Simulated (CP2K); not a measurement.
# PBE/TZV2P-MOLOPT-PBE-GTH (core potential) run of CH5BN2 (SMILES B1NCN1), part 2 of 2

CP2K 2026.2. The steps go on from the part before.

## Step 3: The distorted shape at the same level

Input file run.inp:

```
&global
  project_name run
  run_type ENERGY
  print_level MEDIUM
&end global

&force_eval
  method Quickstep
  &dft
    basis_set_file_name BASIS_MOLOPT_UZH
    potential_file_name POTENTIAL_UZH
    &qs
      method GPW
      eps_default 1.0E-10
    &end qs
    &mgrid
      cutoff 400
      rel_cutoff 50
      ngrids 4
    &end mgrid
    &poisson
      periodic NONE
      poisson_solver MULTIPOLE
    &end poisson
    ! SCF settings
    &scf
      scf_guess ATOMIC
      eps_scf 1.0E-06
      max_scf 80
      added_mos 5
      &diagonalization
        algorithm STANDARD
      &end diagonalization
      &mixing
        method BROYDEN_MIXING
        alpha 0.3
        nbuffer 8
      &end mixing
    &end scf
    ! exchange and correlation
    &xc
      &xc_functional PBE
      &end xc_functional
    &end xc
    ! extra output
    &print
      &moments
        periodic F
        reference COM
        max_moment 1
      &end moments
      &mo ON
        energies T
        occupation_numbers T
        ndigits 6
        &each
          qs_scf 0
        &end each
        add_last NUMERIC
      &end mo
      &hirshfeld OFF
      &end hirshfeld
    &end print
  &end dft
  &subsys
    ! box in angstrom
    &cell
      abc 10.4 11.4 9.1
      periodic NONE
    &end cell
    &coord
      B     -0.530020     1.707544    -0.072927
      N      0.771980     1.153844    -0.279627
      C      0.438180     0.101344     0.673273
      N     -0.883420     0.687544     0.864773
      H     -1.101520     2.655644    -0.513327
      H      1.694580     1.525744    -0.410227
      H      0.420000    -1.707100    -0.117100
      H      1.054980     0.099644     1.579873
      H     -1.711720     0.159344     1.068273
    &end coord
    &topology
      &center_coordinates
      &end center_coordinates
    &end topology
    &kind B
      basis_set TZV2P-MOLOPT-PBE-GTH-q3
      potential GTH-PBE-q3
    &end kind
    &kind N
      basis_set TZV2P-MOLOPT-PBE-GTH-q5
      potential GTH-PBE-q5
    &end kind
    &kind C
      basis_set TZV2P-MOLOPT-PBE-GTH-q4
      potential GTH-PBE-q4
    &end kind
    &kind H
      basis_set TZV2P-MOLOPT-PBE-GTH-q1
      potential GTH-PBE-q1
    &end kind
  &end subsys
&end force_eval
```

Run with:

```
$ OMP_NUM_THREADS=1 cp2k.psmp -i run.inp > run.out 2>&1
```

What it wrote:

```text
CP2K| version string:                                       CP2K version 2026.2
 CP2K| Input file name                                                   run.inp

 GLOBAL| Basis set file name                                    BASIS_MOLOPT_UZH
 GLOBAL| Potential file name                                       POTENTIAL_UZH
 GLOBAL| Coordinate file name                                      __STD_INPUT__
 GLOBAL| Method name                                                        CP2K
 GLOBAL| Project name                                                        run
 GLOBAL| Run type                                                         ENERGY
 GLOBAL| FFT library                                                       FFTW3
 GLOBAL| Diagonalization library                                       ScaLAPACK
 GLOBAL| Global print level                                               MEDIUM
 GLOBAL| Total number of message passing processes                             1
 GLOBAL| Number of threads for this process                                    1
 GLOBAL| CPU model name                          Intel(R) Xeon(R) Platinum 8488C

 CELL| Volume [angstrom^3]:                                          1078.896000
 CELL| Vector a [angstrom]:      10.400     0.000     0.000   |a| =    10.400000
 CELL| Vector b [angstrom]:       0.000    11.400     0.000   |b| =    11.400000
 CELL| Vector c [angstrom]:       0.000     0.000     9.100   |c| =     9.100000
 CELL| Angle (b,c), alpha [degree]:                                    90.000000
 CELL| Angle (a,c), beta  [degree]:                                    90.000000
 CELL| Angle (a,b), gamma [degree]:                                    90.000000
 CELL| Numerically orthorhombic:                                             YES
 CELL| Periodicity                                                          NONE

 GENERATE|  Preliminary Number of Bonds generated:                             0
 GENERATE|  Achieved consistency in connectivity generation.

 PW_GRID| Information for grid number                                          1
 PW_GRID| Cutoff [a.u.]                                                     24.5
 PW_GRID| spherical cutoff:                                                   NO
 PW_GRID|   Bounds   1              0      49                Points:          50
 PW_GRID|   Bounds   2              0      49                Points:          50
 PW_GRID|   Bounds   3              0      49                Points:          50
 PW_GRID| Volume element (a.u.^3)  0.5825E-01     Volume (a.u.^3)      7280.7512
 PW_GRID| Grid span                                                    HALFSPACE

 DFT| Spin restricted Kohn-Sham (RKS) calculation                            RKS
 DFT| Multiplicity                                                             1
 DFT| Number of spin states                                                    1
 DFT| Charge                                                                   0
 DFT| Self-interaction correction (SIC)                                       NO
 DFT| Cutoffs: density                                              1.000000E-10
 DFT|          gradient                                             1.000000E-10
 DFT|          tau                                                  1.000000E-10
 DFT|          cutoff_smoothing_range                               0.000000E+00
 DFT| XC density smoothing                                                  NONE
 DFT| XC derivatives                                                          PW

 FUNCTIONAL| PBE:

 QS| Method:                                                                 GPW
 QS| Density plane wave grid type                        NON-SPHERICAL FULLSPACE
 QS| Number of grid levels:                                                    4
 QS| Density cutoff [a.u.]:                                                200.0
 QS| Multi grid cutoff [a.u.]: 1) grid level                               200.0
 QS|                           2) grid level                                66.7
 QS|                           3) grid level                                22.2
 QS|                           4) grid level                                 7.4
 QS| Grid level progression factor:                                          3.0
 QS| Relative density cutoff [a.u.]:                                        25.0
 QS| Interaction thresholds: eps_pgf_orb:                                1.0E-05
 QS|                         eps_filter_matrix:                          0.0E+00
 QS|                         eps_core_charge:                            1.0E-12
 QS|                         eps_rho_gspace:                             1.0E-10
 QS|                         eps_rho_rspace:                             1.0E-10
 QS|                         eps_gvg_rspace:                             1.0E-05
 QS|                         eps_ppl:                                    1.0E-02
 QS|                         eps_ppnl:                                   1.0E-07

 ATOMIC KIND INFORMATION

  1. Atomic kind: B                                     Number of atoms:       1

     Orbital Basis Set                                   TZV2P-MOLOPT-PBE-GTH-q3

       Number of orbital shell sets:                                           1
       Number of orbital shells:                                               9
       Number of primitive Cartesian functions:                                5
[... 180 lines left out ...]
 Energy components [Hartree]           Total Energy ::           -2.533345544409
[... 1 line left out ...]
                                     Kinetic Energy ::            1.373861909991
[... 2 lines left out ...]
                                        Core Energy ::           -3.755390205044
[... 1 line left out ...]
                                     Coulomb Energy ::            2.006625569663
[... 1 line left out ...]
                       Local Pseudopotential Energy ::           -5.555650770452
[... 22 lines left out ...]
                  Iteration          Convergence                     Energy [au]
[... 10 lines left out ...]
                                        Band Energy ::           -2.055889234955
[... 1 line left out ...]
                                   Potential Energy ::          -16.291341391455
[... 2 lines left out ...]
                                          XC Energy ::           -2.163003654562
[... 1 line left out ...]
                       Total Pseudopotential Energy ::          -22.323521655047
[... 1 line left out ...]
                    Nonlocal Pseudopotential Energy ::            0.949630638033
[... 29 lines left out ...]
 Energy components [Hartree]           Total Energy ::           -5.282044589276
[... 1 line left out ...]
                                     Kinetic Energy ::            3.394620915655
[... 2 lines left out ...]
                                        Core Energy ::           -8.294411848339
[... 1 line left out ...]
                                     Coulomb Energy ::            4.390815230518
[... 1 line left out ...]
                       Local Pseudopotential Energy ::          -12.387857835263
[... 21 lines left out ...]
                  Iteration          Convergence                     Energy [au]
[... 7 lines left out ...]
                                        Band Energy ::           -0.198799540676
[... 1 line left out ...]
                                   Potential Energy ::           -0.887017633158
[... 2 lines left out ...]
                                          XC Energy ::           -0.244447840446
[... 1 line left out ...]
                       Total Pseudopotential Energy ::           -0.960851778720
[... 1 line left out ...]
                    Nonlocal Pseudopotential Energy ::            0.000000000000
[... 22 lines left out ...]
  Decoupling Energy:                                               0.0000044243
[... 3 lines left out ...]
  Decoupling Energy:                                               0.0000030573
[... 3 lines left out ...]
  Decoupling Energy:                                               0.0000235428
[... 3 lines left out ...]
  Decoupling Energy:                                               0.0000349830
[... 3 lines left out ...]
  Decoupling Energy:                                               0.0000433427
[... 3 lines left out ...]
  Decoupling Energy:                                               0.0000435453
[... 3 lines left out ...]
  Decoupling Energy:                                               0.0000434183
[... 3 lines left out ...]
  Decoupling Energy:                                               0.0000434185
[... 3 lines left out ...]
  Decoupling Energy:                                               0.0000434394
[... 3 lines left out ...]
  Decoupling Energy:                                               0.0000434393
[... 3 lines left out ...]
  Decoupling Energy:                                               0.0000434374
[... 3 lines left out ...]
  Decoupling Energy:                                               0.0000434372
[... 3 lines left out ...]
  Decoupling Energy:                                               0.0000434371
[... 2 lines left out ...]
  *** SCF run converged in    25 steps ***

  Electronic density on regular grids:        -22.0000000000        0.0000000000
  Core density on regular grids:               21.9999999983       -0.0000000017
  Total charge density on r-space grids:       -0.0000000017
  Total charge density g-space grids:          -0.0000000017

  Overlap energy of the core charge distribution:               0.00000328894859
  Self energy of the core charge distribution:                -76.11265775444464
  Core Hamiltonian energy:                                     23.18561200352396
  Hartree energy:                                              31.20706038205900
  Exchange-correlation energy:                                 -9.56587970082836

  Total energy:                                               -31.28586178074144

 MO| EIGENVALUES AND OCCUPATION NUMBERS
 MO|
 MO|  Index      Eigenvalue [a.u.]        Eigenvalue [eV]             Occupation
 MO|      1              -0.893668             -24.317930               2.000000
 MO|      2              -0.748943             -20.379776               2.000000
 MO|      3              -0.573029             -15.592921               2.000000
[... 12 lines of this table left out ...]
 MO|     16               0.071549               1.946950               0.000000
 MO| Sum:                                                              22.000000
 MO| E(Fermi):           -0.216069 a.u.         -5.879548 eV
 MO| Band gap:            0.129270 a.u.          3.517602 eV

 !-----------------------------------------------------------------------------!
                     Mulliken Population Analysis

 #  Atom  Element  Kind  Atomic population                           Net charge
       1     B        1          2.425407                              0.574593
       2     N        2          5.429424                             -0.429424
       3     C        3          3.473439                              0.526561
[... 5 lines of this table left out ...]
       9     H        4          1.054301                             -0.054301
 # Total charge                             22.000000                  0.000000

 !-----------------------------------------------------------------------------!

 ELECTRIC/MAGNETIC MOMENTS
  Reference Point [Bohr]              9.78632557     11.50617269      8.16933151
  Charges
    Electronic=    -22.00000000    Core=    22.00000000    Total=     0.00000000
  Dipoles are based on the traditional operator.
  Dipole moment [Debye]
    X=  0.4067233E+00 Y=  0.7460902E+00 Z=  0.7839924E+00  Total=      1.1561654

 ENERGY| Total FORCE_EVAL ( QS ) energy [hartree]            -31.285861780741442

 MEMORY| Estimated peak process memory [MiB]                                1604

 -------------------------------------------------------------------------------
 ----                             MULTIGRID INFO                            ----
 -------------------------------------------------------------------------------
 count for grid        1:          54180          cutoff [a.u.]          200.00
 count for grid        2:          31260          cutoff [a.u.]           66.67
 count for grid        3:          18703          cutoff [a.u.]           22.22
 count for grid        4:           6422          cutoff [a.u.]            7.41
 total gridlevel count  :         110565

 -------------------------------------------------------------------------------
 -                                                                             -
 -                                T I M I N G                                  -
 -                                                                             -
 -------------------------------------------------------------------------------
 SUBROUTINE                       CALLS  ASD         SELF TIME        TOTAL TIME
                                MAXIMUM       AVERAGE  MAXIMUM  AVERAGE  MAXIMUM
 CP2K                                 1  1.0    0.126    0.126   69.081   69.081
 qs_energies                          1  2.0    0.000    0.000   68.201   68.201
 scf_env_do_scf                       1  3.0    0.000    0.000   67.344   67.344
 scf_env_do_scf_inner_loop           25  4.0    0.004    0.004   67.343   67.343
 qs_ks_update_qs_env                 25  5.0    0.000    0.000   45.430   45.430
 rebuild_ks_matrix                   25  6.0    0.000    0.000   45.425   45.425
 qs_ks_build_kohn_sham_matrix        25  7.0    0.006    0.006   45.425   45.425
 qs_vxc_create                       25  8.0    0.001    0.001   33.719   33.719
 xc_vxc_pw_create                    25  9.0    0.480    0.480   33.718   33.718
 fft_wrap_pw1pw2                    455 10.1    0.014    0.014   33.103   33.103
 fft_wrap_pw1pw2_200                302 11.4    4.219    4.219   32.467   32.467
 xc_pw_derive                       150 11.0    0.004    0.004   19.533   19.533
 xc_rho_set_and_dset_create          25 10.0    0.439    0.439   18.855   18.855
 fft3d_s                            456 12.1   14.346   14.346   14.361   14.361
 xc_pw_divergence                    25 10.0    0.002    0.002   14.066   14.066
 -------------------------------------------------------------------------------

 -------------------------------------------------------------------------------
```

Run time: 70 s. Hardware: 1 thread of Intel Xeon Platinum 8488C (Sapphire Rapids), shared host; peak memory 1.6 GiB.

## Step 4: What came out

The summary covers parts 1 to 2.

Level: PBE/TZV2P-MOLOPT-PBE-GTH (core potential).

| quantity | value |
| --- | --- |
| first shape: total energy | -31.39192 Eh |
| first shape: dipole moment | 1.50 D |
| first shape: HOMO energy | -5.63 eV |
| first shape: LUMO energy | 0.19 eV |
| first shape: HOMO–LUMO gap | 5.81 eV |
| distorted shape: total energy | -31.28586 Eh |
| distorted shape: dipole moment | 1.16 D |
| distorted shape: HOMO energy | -5.88 eV |
| distorted shape: LUMO energy | -2.36 eV |
| distorted shape: HOMO–LUMO gap | 3.52 eV |
| energy change with the C3–H7 bond stretched from 1.097 to 1.974 Å | 2.886 eV |

**Reading.** With the C3–H7 bond stretched from 1.097 to 1.974 Å the energy rises by 2.89 eV (67 kcal/mol). The first shape isn't relaxed at this level, so the change isn't measured from a minimum. A restricted reference can't describe the breaking bond well at this length.
